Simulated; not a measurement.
# NaVS2: the cost of one run

Method: DFT r²SCAN+U (U_eff = 2 eV on V d), plane waves, PAW.

3 further runs of the same task are left out: 3 that didn't finish.

## 1. The starting structure

The structure is trigonal, space group R3m (No. 160). The conventional cell has a = 3.346 Å, b = 3.346 Å, c = 21.020 Å, α = 90.00°, β = 90.00°, γ = 120.00°. Around Na (site symmetry 3m) lie 6 S at 2.80 to 3.07 Å. V (site symmetry 3m) has 6 S at 2.27 to 2.39 Å as nearest neighbours. Around S (site symmetry 3m) lie 3 V at 2.27 Å and 3 Na at 3.07 Å. Around S (site symmetry 3m) lie 3 V at 2.39 Å and 3 Na at 2.80 Å.

Structure file:

```
CELL_PARAMETERS angstrom
1.67300 0.96591 7.00667
-1.67300 0.96591 7.00667
0.00000 -1.93181 7.00667
ATOMIC_POSITIONS crystal
Na 0.83000 0.83000 0.83000
V 0.00000 0.00000 0.00000
S 0.61000 0.61000 0.61000
S 0.40000 0.40000 0.40000
```

Magnetic order typed: ferromagnetic.

## 2. From atoms, symmetry kept, no search

input.yaml

```yaml
crystal:
  lattice:
    - [1.67299999, 0.965907, 7.00667088]
    - [-1.67299999, 0.965907, 7.00667088]
    - [0.0, -1.93181399, 7.00667088]
  atoms:
    - { symbol: Na, position: [0.83, 0.83, 0.83] }
    - { symbol: V, position: [0.0, 0.0, 0.0], spin: 2.0 }
    - { symbol: S, position: [0.61, 0.61, 0.61] }
    - { symbol: S, position: [0.4, 0.4, 0.4] }
basis:
  ecutwfc: 500
  ecutrho_ratio: 4
kpoints:
  mp_grid: { grid: [7, 7, 7] }
hamiltonian:
  xc: r2scan
  hubbard: { sites: [{ site: 1, l: d, u_eff: 2.0 }] }
scf:
  occupations: { method: gaussian, width: 0.05 }
  lower_state_search: "off"
  max_iter: 150
output:
  forces: true
  stress: true
  eigenvalues: true
  populations: true
  hubbard: { sites: [{ site: 1, l: d }] }
magnetization:
  spin_polarized: true
```

Command:

```console
dft run input.yaml --threads 4 --pin off --max-ram 6144MiB --backend cpu --events-out ev --progress --plain --runs-dir out
```

**Question.** How long does this run take on 4 threads of Arm Neoverse V2, shared host, and how much memory does it need?

About 25 s, with a peak of 0.61 GiB.
